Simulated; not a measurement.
# YN (Fm-3m): how far a G0W0 gap depends on its settings

How well converged is a G0W0 gap of YN in the rocksalt structure?

The runs shown are made with the unnamed code. G0W0, plane waves. The values are computed, spin-unpolarised, and not measurements.

## Step 1: The system as given

The cell was relaxed beforehand with r2SCAN.

It is cubic, Fm-3m (No. 225); conventional cell a = 4.896 Å, 14.67 Å³ an atom. Y has 6 N at 2.45 Å; N has 6 Y at 2.45 Å.

Structure file:

```cif
data_structure
_symmetry_space_group_name_H-M 'Fm-3m'
_symmetry_Int_Tables_number 225
_cell_length_a 4.8961
_cell_length_b 4.8961
_cell_length_c 4.8961
_cell_angle_alpha 90.000
_cell_angle_beta 90.000
_cell_angle_gamma 90.000
_cell_volume 117.37
loop_
_atom_site_label
_atom_site_type_symbol
_atom_site_symmetry_multiplicity
_atom_site_Wyckoff_symbol
_atom_site_fract_x
_atom_site_fract_y
_atom_site_fract_z
_atom_site_occupancy
Y1 Y 4 a 0.00000 0.00000 0.00000 1
N1 N 4 b 0.50000 0.00000 0.00000 1
```

## Step 2: 47 empty bands, 80 eV

input.yaml

```yaml
crystal:
  lattice:
    - [0.0, 2.4480481429, 2.4480481429]
    - [2.4480481429, 0.0, 2.4480481429]
    - [2.4480481429, 2.4480481429, 0.0]
  atoms:
    - { symbol: "Y", position: [0.0, 0.0, 0.0] }
    - { symbol: "N", position: [0.5, 0.5, 0.5] }
kpoints:
  mp_grid: { grid: [4, 4, 4] }
hamiltonian:
  xc: pbe
scf:
  occupations: { method: fixed }
gw:
  n_empty_bands: 47
  ecut_chi: 80
  qp_bands: [v2, c2]
  qp_kpoints: band_edges
  screening: { model: contour_deformation }
```

Command:

```bash
dft run input.yaml --threads 2 --pin off --max-ram 3686MiB --backend cpu --events-out ev --progress --plain --runs-dir out
```

The log of the run, shortened:

```text
Warning: RAYON_NUM_THREADS=2 ignored (pool sized by the plan → 2); use --threads N
[...]
Pseudopotentials: kind: paw
Pseudopotential: Y, paw, valence charge 11, recommended cutoff 420 eV (normal), Y.paw
Pseudopotential: N, paw, valence charge 5, recommended cutoff 420 eV (normal), N.paw
Functional definition: PBE
[...]
Crystal: 2 atoms, lattice volume = 29.342 Å³
Basis set: ecut = 420 eV, 537 PW (Γ)
Bands: 12, of which v1, the nominal top of the filled ones, is band 8 counted from 1 (7 counted from 0)
Symmetry: 48 space group operations
Space group: Fm-3m (ITA 225), of the structure as read, at distance tolerance 3.1e-5 Å
k-points: 8 of 64
[...]
     3    10     17.4426    -9.0702    -5.1011   -14.7048  0.7344    17.9926    17.9761  root
     6     7     11.5776   -20.7174     3.4692   -17.3043  0.7042    11.6335    11.6337  root
     6     8     11.5776   -20.7174     3.4692   -17.3043  0.7042    11.6335    11.6337  root
     6     9     12.1070    -7.4289    -4.2143   -11.9017  0.7519    12.3687    12.3655  root
     6    10     18.7321   -10.9903    -5.4998   -17.4305  0.7345    19.7753    19.6726  root ?
     7     7     10.4073   -19.5366     3.4568   -15.9689  0.6990    10.2958    10.2965  root
     7     8     10.4073   -19.5366     3.4568   -15.9689  0.6990    10.2958    10.2965  root
     7     9     15.9200    -9.3452    -4.9127   -14.8423  0.7157    16.5309    16.5045  root
     7    10     15.9200    -9.3452    -4.9127   -14.8423  0.7157    16.5309    16.5045  root
```

Run time: 1.6 s. Hardware: 2 threads of Arm Neoverse V2, shared host; peak memory 0.27 GiB.

With 47 empty bands and 80 eV for the screening, the 4×4×4 mesh shows 0.13 eV for PBE and 0.26 eV for the quasiparticles (+0.13 eV). The renormalisation factors Z of the two edge bands lie between 0.68 and 0.75.

## Step 3: 110 empty bands, 140 eV

input.yaml: that of step 2 with these lines changed.

```diff
@@ -15,4 +15,4 @@
 gw:
-  n_empty_bands: 47
-  ecut_chi: 80
+  n_empty_bands: 110
+  ecut_chi: 140
   qp_bands: [v2, c2]
```

Command:

```bash
dft run input.yaml --threads 2 --pin off --max-ram 3686MiB --backend cpu --events-out ev --progress --plain --runs-dir out
```

The log of the run, shortened:

```text
Warning: RAYON_NUM_THREADS=2 ignored (pool sized by the plan → 2); use --threads N
[...]
[... 4 set-up lines as earlier in the session ...]
[...]
Crystal: 2 atoms, lattice volume = 29.342 Å³
Basis set: ecut = 420 eV, 537 PW (Γ)
[...]
     6     9     12.1070    -7.4289    -4.3556   -11.9017  0.7508    12.2248    12.2242  root
     6    10     18.7321   -10.9903    -5.7422   -17.4305  0.7314    19.4696    19.4301  root
     7     7     10.4073   -19.5366     3.2137   -15.9689  0.6955    10.0457    10.0535  root
     7     8     10.4073   -19.5366     3.2137   -15.9689  0.6955    10.0457    10.0535  root
     7     9     15.9200    -9.3452    -5.1286   -14.8423  0.7118    16.2971    16.2885  root
     7    10     15.9200    -9.3452    -5.1286   -14.8423  0.7118    16.2971    16.2885  root
```

Wall time 4.3 s (2 threads of Arm Neoverse V2, shared host); peak memory 0.3 GiB.

With 110 empty bands and 140 eV for the screening, the 4×4×4 mesh shows 0.13 eV for PBE and 0.44 eV for the quasiparticles (+0.31 eV). The renormalisation factors Z of the two edge bands lie between 0.67 and 0.75.

## Step 4: 202 empty bands, 210 eV

input.yaml: that of step 3 with these lines changed.

```diff
@@ -15,4 +15,4 @@
 gw:
-  n_empty_bands: 110
-  ecut_chi: 140
+  n_empty_bands: 202
+  ecut_chi: 210
   qp_bands: [v2, c2]
```

Command:

```bash
dft run input.yaml --threads 2 --pin off --max-ram 3686MiB --backend cpu --events-out ev --progress --plain --runs-dir out
```

The log of the run, shortened:

```text
Warning: RAYON_NUM_THREADS=2 ignored (pool sized by the plan → 2); use --threads N
[...]
[... 4 set-up lines as earlier in the session ...]
[...]
Crystal: 2 atoms, lattice volume = 29.342 Å³
Basis set: ecut = 420 eV, 537 PW (Γ)
[...]
     6     9     12.1070    -7.4289    -4.4222   -11.9017  0.7504    12.1577    12.1576  root
     6    10     18.7321   -10.9903    -5.8659   -17.4305  0.7294    19.3284    19.3064  root
     7     7     10.4073   -19.5366     3.0874   -15.9689  0.6943     9.9112     9.9270  root
     7     8     10.4073   -19.5366     3.0874   -15.9689  0.6943     9.9112     9.9270  root
     7     9     15.9200    -9.3452    -5.2415   -14.8423  0.7102    16.1794    16.1756  root
     7    10     15.9200    -9.3452    -5.2415   -14.8423  0.7102    16.1794    16.1756  root
```

Run time: 12 s. Hardware: 2 threads of Arm Neoverse V2, shared host; peak memory 0.37 GiB.

With 202 empty bands and 210 eV for the screening, the 4×4×4 mesh shows 0.13 eV for PBE and 0.54 eV for the quasiparticles (+0.41 eV). The renormalisation factors Z of the two edge bands lie between 0.67 and 0.75.

## Step 5: Starting from HSE06

input.yaml: that of step 4 with these lines changed.

```diff
@@ -11,3 +11,3 @@
 hamiltonian:
-  xc: pbe
+  xc: hse06
 scf:
@@ -15,4 +15,4 @@
 gw:
-  n_empty_bands: 202
-  ecut_chi: 210
+  n_empty_bands: 110
+  ecut_chi: 140
   qp_bands: [v2, c2]
```

Command:

```bash
dft run input.yaml --threads 2 --pin off --max-ram 3686MiB --backend cpu --events-out ev --progress --plain --runs-dir out
```

The log of the run:

```text
Warning: RAYON_NUM_THREADS=2 ignored (pool sized by the plan → 2); use --threads N
Engine: dft, aarch64-unknown-linux-gnu
[... 3 set-up lines as earlier in the session ...]
Functional definition: HSE06
  parameter a = 0.25
  parameter omega = 0.11/bohr
  exchange = pbe_x - a*pbe_x_sr(omega) + a*exact_x_sr(omega)
  correlation = pbe_c
davidson cushion auto → on  (no smearing: the cushion is to keep the highest requested band from converging to the state above it; pin scf.eigensolver.cushion to override)
Crystal: 2 atoms, lattice volume = 29.342 Å³
Basis set: ecut = 420 eV, 537 PW (Γ)
Bands: 12, of which v1, the nominal top of the filled ones, is band 8 counted from 1 (7 counted from 0)
[... 2 set-up lines as earlier in the session ...]
k-points: 8 of 64
Non-local potential: Y, projectors of the file, l = 0: 3, l = 1: 2, l = 2: 2, l = 3: 1
Non-local potential: N, projectors of the file, l = 0: 2, l = 1: 2, l = 2: 1
PAW form: soft (Blöchl's): semilocal exchange-correlation on the pseudo side does not see the compensation charge
PAW frozen core: Y, regenerated for the run's functional, and the local potential with it (the file was generated under x = pbe(κ = 0.804, μ = 0.2195149727645171), c = pbe(β = 0.06672455060314922))
PAW frozen core: N, regenerated for the run's functional, and the local potential with it (the file was generated under x = pbe(κ = 0.804, μ = 0.2195149727645171), c = pbe(β = 0.06672455060314922))
PAW one-centre angular grid: Y, 590 points (default); XC on 64 Gauss nodes
PAW one-centre angular grid: N, 110 points (default); XC on 64 Gauss nodes
Initial density: superposition of atomic densities (neutral atoms: chi_scale 0, normalization atom), corrected by the library's trained network
Initial wavefunctions: pseudopotential atomic-orbital guess
Functional: x = pbe(κ = 0.804, μ = 0.2195149727645171), c = pbe(β = 0.06672455060314922), warm-up for x = pbe(κ = 0.804, μ = 0.2195149727645171) + 0.25 (exact − pbe) at short range (hse, ω = 0.20786987370883472 Å⁻¹), c = pbe(β = 0.06672455060314922); HSE06 as pw.x's `hse` composes it (authors' and Libxc's form: `xc: wpbeh`)
SCF iter   1: F=—  HF=-4236.021893 eV  |F-HF|=—  |Δ(HF+E_count)|=         —  Δρ=4.45e-3  dr2=8.73e-3  ethr=1.77e-3  ⟨swp⟩=5.0  Hψ=405  notcnv=0
preconditioner: auto → none  [insulator: Δε(μ)=0.202 eV  Ē_g=16.986 eV  n_scr=8 (ndim 8)  ℏωp=25.6 eV  f_vac=0.000]
SCF iter   2: F=—  HF=-4236.022100 eV  |F-HF|=—  |Δ(HF+E_count)|=   2.07e-4  Δρ=5.00e-3  dr2=7.82e-3  ethr=5.46e-5  ⟨swp⟩=3.4  Hψ=286  notcnv=0
iter 3 solved again at ethr=4.29e-7 eV; its pass at ethr=4.89e-5 eV (dr2=6.87e-5 eV) is discarded
SCF iter   3: F=—  HF=-4236.020405 eV  |F-HF|=—  |Δ(HF+E_count)|=   1.70e-3  Δρ=5.98e-4  dr2=6.87e-5  ethr=4.29e-7  ⟨swp⟩=3.2  Hψ=508  notcnv=0
SCF iter   4: F=—  HF=-4236.020430 eV  |F-HF|=—  |Δ(HF+E_count)|=   2.58e-5  Δρ=1.10e-4  dr2=2.18e-6  ethr=4.29e-7  ⟨swp⟩=3.0  Hψ=242  notcnv=0
SCF iter   5: F=-4236.020432 eV  HF=-4236.020432 eV  |F-HF|=1.59e-8  |Δ(HF+E_count)|=   1.51e-6  Δρ=1.62e-5  dr2=3.57e-8  ethr=1.36e-8  ⟨swp⟩=3.0  Hψ=281  notcnv=0
SCF 1 converged in 5 iterations: F = -4236.020432 eV  dr2 = 3.57e-8
Initial density: handed on by an earlier stage of this run
Initial wavefunctions: those handed on with the density
Functional: x = pbe(κ = 0.804, μ = 0.2195149727645171) + 0.25 (exact − pbe) at short range (hse, ω = 0.20786987370883472 Å⁻¹), c = pbe(β = 0.06672455060314922); HSE06 as pw.x's `hse` composes it (authors' and Libxc's form: `xc: wpbeh`)
Exchange kernel: α = 0.2500, screened, ω = 0.2079 Å⁻¹, Wigner–Seitz truncation, v(0) = 997.7518 eV·Å³, q-mesh 4×4×4, nearest image of the exchange supercell L = 13.85 Å, pair-density grid 15×15×15, without the augmentation charges, whose exchange is taken in its separable form by FFT convolution over the k-point mesh (sized by the pseudopotential files, 20×20×20 at the most), smooth part of the exact exchange by density-matrix convolution
Frozen-core exchange: fock
iter 1 solved again at ethr=1.43e-4 eV; its pass at ethr=1.00e-1 eV (dr2=2.29e-2 eV) is discarded
SCF iter   1: F=—  HF=-4238.519506 eV  |F-HF|=—  |Δ(HF+E_count)|=         —  Δρ=8.23e-3  dr2=3.24e-2  ethr=1.43e-4  ⟨swp⟩=3.9  Hψ=502  notcnv=0
preconditioner: auto → none  [insulator: Δε(μ)=1.181 eV  Ē_g=19.188 eV  n_scr=8 (ndim 8)  ℏωp=25.6 eV  f_vac=0.000]
SCF iter   2: F=—  HF=-4238.511851 eV  |F-HF|=—  |Δ(HF+E_count)|=   7.66e-3  Δρ=7.19e-3  dr2=1.30e-2  ethr=1.43e-4  ⟨swp⟩=3.0  Hψ=277  notcnv=0
SCF iter   3: F=—  HF=-4238.509212 eV  |F-HF|=—  |Δ(HF+E_count)|=   2.64e-3  Δρ=2.12e-3  dr2=1.91e-3  ethr=6.32e-5  ⟨swp⟩=3.0  Hψ=240  notcnv=0
SCF iter   4: F=—  HF=-4238.515983 eV  |F-HF|=—  |Δ(HF+E_count)|=   6.77e-3  Δρ=1.38e-3  dr2=8.37e-4  ethr=6.41e-6  ⟨swp⟩=3.0  Hψ=284  notcnv=0
SCF iter   5: F=—  HF=-4238.515747 eV  |F-HF|=—  |Δ(HF+E_count)|=   2.37e-4  Δρ=3.16e-4  dr2=3.65e-5  ethr=5.01e-6  ⟨swp⟩=2.0  Hψ=224  notcnv=0
SCF iter   6: F=-4238.515826 eV  HF=-4238.515827 eV  |F-HF|=1.18e-6  |Δ(HF+E_count)|=   8.06e-5  Δρ=1.25e-4  dr2=3.27e-6  ethr=1.83e-7  ⟨swp⟩=3.0  Hψ=297  notcnv=0
SCF 2 stopped early in 6 iterations: F = -4238.515826 eV  dr2 = 3.27e-6
hybrid outer 1: dexx = +8.111e-3 eV, tail = 1.52e-5 eV
Exchange kernel: α = 0.2500, screened, ω = 0.2079 Å⁻¹, Wigner–Seitz truncation, v(0) = 997.7518 eV·Å³, q-mesh 4×4×4, nearest image of the exchange supercell L = 13.85 Å, pair-density grid 15×15×15, without the augmentation charges, whose exchange is taken in its separable form by FFT convolution over the k-point mesh (sized by the pseudopotential files, 20×20×20 at the most), smooth part of the exact exchange by density-matrix convolution
Frozen-core exchange: fock
SCF iter   1: F=—  HF=-4238.515868 eV  |F-HF|=—  |Δ(HF+E_count)|=         —  Δρ=9.60e-5  dr2=1.66e-6  ethr=4.75e-7  ⟨swp⟩=3.0  Hψ=234  notcnv=0
preconditioner: auto → none  [insulator: Δε(μ)=1.083 eV  Ē_g=19.184 eV  n_scr=8 (ndim 8)  ℏωp=25.6 eV  f_vac=0.000]
iter 2 solved again at ethr=2.35e-10 eV; its pass at ethr=1.00e-8 eV (dr2=3.76e-8 eV) is discarded
SCF iter   2: F=-4238.515867 eV  HF=-4238.515867 eV  |F-HF|=1.69e-8  |Δ(HF+E_count)|=   3.77e-7  Δρ=2.63e-5  dr2=5.91e-8  ethr=2.35e-10  ⟨swp⟩=2.6  Hψ=498  notcnv=0
SCF 3 converged in 2 iterations: F = -4238.515867 eV  dr2 = 5.91e-8
hybrid outer 2: dexx = +2.249e-7 eV, tail = 1.29e-7 eV, Δε = 1.38e-3 eV (about 1.53e-4 eV left of the loop's levels)
NSCF: frozen V_eff on 8 k-points
Exchange-term sweep: 0 of 8 (spin, k) points
Exchange-term sweep: 1 of 8 (spin, k) points
Exchange-term sweep: 2 of 8 (spin, k) points
Exchange-term sweep: 3 of 8 (spin, k) points
Exchange-term sweep: 4 of 8 (spin, k) points
Exchange-term sweep: 5 of 8 (spin, k) points
Exchange-term sweep: 6 of 8 (spin, k) points
Exchange-term sweep: 7 of 8 (spin, k) points
Exchange-term sweep: 8 of 8 (spin, k) points
G₀W₀ screening: q 1/8
G₀W₀ screening: q 2/8 (q-point 5)
G₀W₀ screening: q 3/8 (q-point 6)
G₀W₀ screening: q 4/8 (q-point 2)
G₀W₀ screening: q 5/8 (q-point 4)
G₀W₀ screening: q 6/8 (q-point 8)
G₀W₀ screening: q 7/8 (q-point 3)
G₀W₀ screening: q 8/8 (q-point 7)
G₀W₀ self-energy: k 1/6
G₀W₀ self-energy: k 2/6
G₀W₀ self-energy: k 3/6
G₀W₀ self-energy: k 4/6
G₀W₀ self-energy: k 5/6
G₀W₀ self-energy: k 6/6
NSCF: frozen V_eff on 1 k-points
hybrid SCF converged: 2 outer / 8 inner (+5 warm-up), last move |dexx| = 2.25e-7 eV, tail = 1.29e-7 eV
Stability not checked: this state was not tested for a lower state beside it, because the functional holds exact exchange (a hybrid, or Hartree-Fock), whose exchange loop this test does not read (fock_operator; see scf.lower_state_search)
Free energy (F): -4238.515867 eV
Frozen-core exchange: fock
Harris-Foulkes:  -4238.515867 eV  (|F-HF|=1.69e-8)
Internal energy: -4238.515867 eV  (E = F + TS)
E sigma→0 (E₀):  -4238.515867 eV
Fermi energy:    11.331096 eV
--- Per-component energies (eV) ---
  E_band       = -78.283885
  E_kinetic    = 436.932525
  E_local      = -604.026848  (includes V_loc(G=0)·N_el)
  E_nonlocal   = 93.476254
  E_hartree    = 186.163494
  E_xc         = -188.854632
  E_vxc        = -221.445254  (∫ρ·V_xc dr)
  E_exx        = -40.745425  (= α·E_x^exact, valence–valence)
  E_paw        = -2960.432814  (= ΣΔE_a)
  E_vpaw       = -74.056086  (= ΣTr[D̂ρ^β])
  E_aug_tail   = 0.000096  (compensation charges beyond the density's cutoff)
  E_ewald      = -1160.625776
  E_core_change = -0.402741  (= ΣΔE_core)
  E_smearing   = -0.000000  (= −TS)
  E_closure    = -0.000000  (closes the sum)
  Σ components = -4238.515867   (vs F -4238.515867, Δ=9.09e-13)
--- Band table (eV; the first three rows and the last of 8) ---
  k-point 0: bands = ["-32.2528", "-10.5500", "-10.5500", "-10.5500", "-3.0151", "11.3311", "11.3311", "11.3311", "15.6091", "15.6091"]
  k-point 1: bands = ["-32.1899", "-11.2186", "-10.5903", "-10.5903", "-2.0346", "8.7041", "9.8564", "9.8564", "16.1118", "17.0455"]
  k-point 2: bands = ["-32.1258", "-11.7876", "-10.6299", "-10.6299", "-1.0679", "6.8606", "8.8750", "8.8750", "18.4445", "19.0556"]
  k-point 7: bands = ["-32.0852", "-11.1828", "-11.1828", "-11.0013", "-1.9972", "8.9640", "9.5965", "9.5965", "16.5093", "16.5093"]
  guard bands above this table: 2 of the run's 12 bands. The solve was not asked for them (output.publish_guard_bands: true or output.eigenvalues: true publishes all)
--- G₀W₀: contour deformation, 7 samples at zero and on the imaginary axis and 2 off it, 64 q-points, 110 empty bands' worth ---
  eigenvalues of the whole cell's RPA ε∞ on this k-mesh (on a slab, of 1 + 4πα/V) = 11.8488, 11.8488, 11.8488; static W/v taken at q = 0 is 0.084397
  bands read: the sum over 118 bands ends inside a degenerate multiplet in 2 slots, whose members it reads at an even weight; the widest, k=0: bands 118 to 120 (counted from 1) at 1/3 each
  gw.qp_kpoints: band_edges: 6 of 8 stored k-points solved, in 1 pass; an edge of the gap read off the rows below is read off those points alone
    valence top: of the k-points left out ik 4 came nearest to being solved in a further pass, in band 8 (counted from 1, as in the quasiparticle table): it holds the edge there only if its correction is more favourable than any solved in that band by at least 1.549 eV; those differ by 0.084 eV
    conduction bottom: of the k-points left out ik 4 came nearest to being solved in a further pass, in band 9 (counted from 1, as in the quasiparticle table): it holds the edge there only if its correction is more favourable than any solved in that band by at least 2.605 eV; those differ by 0.116 eV
    ik  band        ε_KS         Σx   Σc(E_QP)       V_xc       Z   E_QP_lin       E_QP  E_QP is
     0     7     11.3311   -20.6143     2.7912   -17.9882  0.7451    11.4955    11.4962  root
     0     8     11.3311   -20.6143     2.7912   -17.9882  0.7451    11.4955    11.4962  root
     0     9     15.6091    -7.9162    -4.9525   -13.0010  0.7779    15.7419    15.7413  root
     0    10     15.6091    -7.9162    -4.9525   -13.0010  0.7779    15.7419    15.7413  root
     1     7      9.8564   -19.7752     2.9162   -17.0115  0.7377    10.0083    10.0090  root
     1     8      9.8564   -19.7752     2.9162   -17.0115  0.7377    10.0083    10.0090  root
     1     9     16.1118    -7.9074    -4.8091   -12.7918  0.7704    16.1871    16.1870  root
     1    10     17.0455    -8.3495    -5.2578   -13.7529  0.7679    17.1916    17.1911  root
     2     7      8.8750   -19.6852     3.2072   -16.6459  0.7253     9.0420     9.0429  root
     2     8      8.8750   -19.6852     3.2072   -16.6459  0.7253     9.0420     9.0429  root
     2     9     18.4445    -9.9142    -5.4547   -15.5231  0.7253    18.5992    18.5987  root
     2    10     19.0556    -6.1823    -4.8323   -10.8430  0.7684    18.8849    18.8841  root
     3     7     10.7720   -20.2670     2.8030   -17.6002  0.7448    10.9078    10.9083  root
     3     8     10.7720   -20.2670     2.8030   -17.6002  0.7448    10.9078    10.9083  root
     3     9     13.6560    -7.1877    -4.4899   -11.7315  0.7885    13.7100    13.7099  root
     3    10     18.0559    -8.8518    -4.9481   -13.9010  0.7691    18.1574    18.1570  root
     6     7     10.8610   -20.7663     2.8943   -18.0126  0.7444    11.0010    11.0015  root
     6     8     10.8610   -20.7663     2.8943   -18.0126  0.7444    11.0010    11.0015  root
     6     9     12.4145    -7.1061    -4.1933   -11.3372  0.7922    12.4524    12.4523  root
     6    10     19.4606   -10.7846    -5.2519   -16.4321  0.7730    19.8601    19.8561  root
     7     7      9.5965   -19.7751     2.9321   -16.9268  0.7416     9.6802     9.6805  root
     7     8      9.5965   -19.7751     2.9321   -16.9268  0.7416     9.6802     9.6805  root
     7     9     16.5093    -8.8494    -4.8159   -13.8003  0.7668    16.6449    16.6443  root
     7    10     16.5093    -8.8494    -4.8159   -13.8003  0.7668    16.6449    16.6443  root
```

It took 15 s on 2 threads of Arm Neoverse V2, shared host; peak memory 0.48 GiB.

With 110 empty bands and 140 eV for the screening, the 4×4×4 mesh shows 1.08 eV for HSE06 and 0.96 eV for the quasiparticles (-0.12 eV). The renormalisation factors Z of the two edge bands lie between 0.73 and 0.79.

## Step 6: Starting from LDA

input.yaml: that of step 5 with these lines changed.

```diff
@@ -11,3 +11,3 @@
 hamiltonian:
-  xc: hse06
+  xc: lda
 scf:
```

Command:

```bash
dft run input.yaml --threads 2 --pin off --max-ram 3686MiB --backend cpu --events-out ev --progress --plain --runs-dir out
```

The log of the run, shortened:

```text
Warning: RAYON_NUM_THREADS=2 ignored (pool sized by the plan → 2); use --threads N
[...]
[... 3 set-up lines as earlier in the session ...]
Functional definition: SPW92
[...]
Crystal: 2 atoms, lattice volume = 29.342 Å³
Basis set: ecut = 420 eV, 537 PW (Γ)
[...]
     6     9     11.6762    -7.4334    -4.4568   -12.3014  0.7561    12.1014    12.0873  root
     6    10     18.3920   -10.9366    -5.8695   -17.6827  0.7340    19.3446    19.2685  root
     7     7     10.0642   -19.5042     3.1089   -16.2217  0.6986     9.8889     9.8907  root
     7     8     10.0642   -19.5042     3.1089   -16.2217  0.6986     9.8889     9.8907  root
     7     9     15.5227    -9.3522    -5.2260   -15.1745  0.7191    16.1389    16.1190  root
     7    10     15.5227    -9.3522    -5.2260   -15.1745  0.7191    16.1389    16.1190  root
```

Wall time 4.1 s (2 threads of Arm Neoverse V2, shared host); peak memory 0.3 GiB.

With 110 empty bands and 140 eV for the screening, the 4×4×4 mesh shows 0.03 eV for LDA and 0.50 eV for the quasiparticles (+0.47 eV). The renormalisation factors Z of the two edge bands lie between 0.67 and 0.76.

## Step 7: Starting from r2SCAN

input.yaml: that of step 6 with these lines changed.

```diff
@@ -11,3 +11,3 @@
 hamiltonian:
-  xc: lda
+  xc: r2scan
 scf:
```

Command:

```bash
dft run input.yaml --threads 2 --pin off --max-ram 3686MiB --backend cpu --events-out ev --progress --plain --runs-dir out
```

The log of the run, shortened:

```text
Warning: RAYON_NUM_THREADS=2 ignored (pool sized by the plan → 2); use --threads N
[...]
[... 1 set-up line as earlier in the session ...]
Pseudopotential: Y, paw, valence charge 11, recommended cutoff 500 eV (meta_gga), Y.paw
Pseudopotential: N, paw, valence charge 5, recommended cutoff 500 eV (meta_gga), N.paw
Functional definition: r2SCAN
[...]
Crystal: 2 atoms, lattice volume = 29.342 Å³
[...]
     6     9     12.3580    -7.3772    -4.2804   -11.6898  0.7610    12.3902    12.3902  root
     6    10     19.0757   -11.0623    -5.5174   -17.1605  0.7397    19.6791    19.6565  root
     7     7     10.2782   -19.6999     3.1705   -16.2666  0.7084    10.0117    10.0154  root
     7     8     10.2782   -19.6999     3.1705   -16.2666  0.7084    10.0117    10.0154  root
     7     9     16.2323    -9.2170    -4.9977   -14.5046  0.7294    16.5277    16.5222  root
     7    10     16.2323    -9.2170    -4.9977   -14.5046  0.7294    16.5277    16.5222  root
```

Wall time 4.9 s (2 threads of Arm Neoverse V2, shared host); peak memory 0.35 GiB.

With 110 empty bands and 140 eV for the screening, the 4×4×4 mesh shows 0.53 eV for r2SCAN and 0.60 eV for the quasiparticles (+0.07 eV). The renormalisation factors Z of the two edge bands lie between 0.69 and 0.76.

[end of part 1 of 2]
